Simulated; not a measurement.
# Li2In: the cost of one run

Program: an electronic-structure code. Level of theory: DFT PBE, scalar-relativistic, plane waves, PAW. These are calculated values, not measurements.

8 further runs of the same task are left out: 8 set aside as unsound or not needed.

## 1. The structure to begin with

It takes space group Fm-3m (No. 225, cubic). Conventional cell: a = 6.657 Å, b = 6.657 Å, c = 6.657 Å, α = 90.00°, β = 90.00°, γ = 90.00°. Li (site symmetry -43m) is surrounded by 4 Li at 2.88 Å and 4 In at 2.88 Å. Li (site symmetry m-3m) has 8 Li at 2.88 Å as nearest neighbours. In (site symmetry m-3m) has 8 Li at 2.88 Å as nearest neighbours.

Structure file:

```xyz
4
Lattice="0.0000 3.3283 3.3283 3.3283 0.0000 3.3283 3.3283 3.3283 0.0000" Properties=species:S:1:pos:R:3 pbc="T T T"
Li    1.6641    1.6641    1.6641
Li    4.9924    4.9924    4.9924
Li    3.3283    3.3283    3.3283
In    0.0000    0.0000    0.0000
```

It goes back to an entry of the Materials Project, which need not be the stable form.

It is the result of an earlier relaxation at this level (volume 18.43 Å³/atom; gap on the mesh: none (metal)).

Reference energy of this cell: -6212.9159 eV (4 atoms, 10×10×10 mesh, zero smearing).

## 2. Next: 1 of 3 Li taken out

What is left holds 2 Li, 1 In; the cell stays neutral.

The cell holds 2 Li, 1 In: a = 4.707 Å, b = 4.707 Å, c = 4.707 Å, α = 60.00°, β = 60.00°, γ = 60.00°.

## 3. A first look at the start

input.yaml reads:

```yaml
crystal:
  lattice:
    - [0.0, 3.328278301, 3.328278301]
    - [3.328278301, 0.0, 3.328278301]
    - [3.328278301, 3.328278301, 0.0]
  atoms:
    - { symbol: Li, position: [0.25, 0.25, 0.25] }
    - { symbol: Li, position: [0.5, 0.5, 0.5] }
    - { symbol: In, position: [0.0, 0.0, 0.0] }
basis:
  ecutwfc: 420
kpoints:
  mp_grid: { grid: [6, 6, 6] }
hamiltonian:
  xc: pbe
scf:
  occupations: { method: gaussian, width: 0.1 }
output:
  forces: true
  stress: true
  eigenvalues: true
```

Command:

```bash
dft run input.yaml --threads 2 --pin off --max-ram 5120MiB --backend cpu --events-out ev --progress --plain --runs-dir out
```

Q: Estimate wall time and peak memory on 2 threads of Arm Neoverse V1, shared host.

About 1.1 s, with a peak of 0.31 GiB.
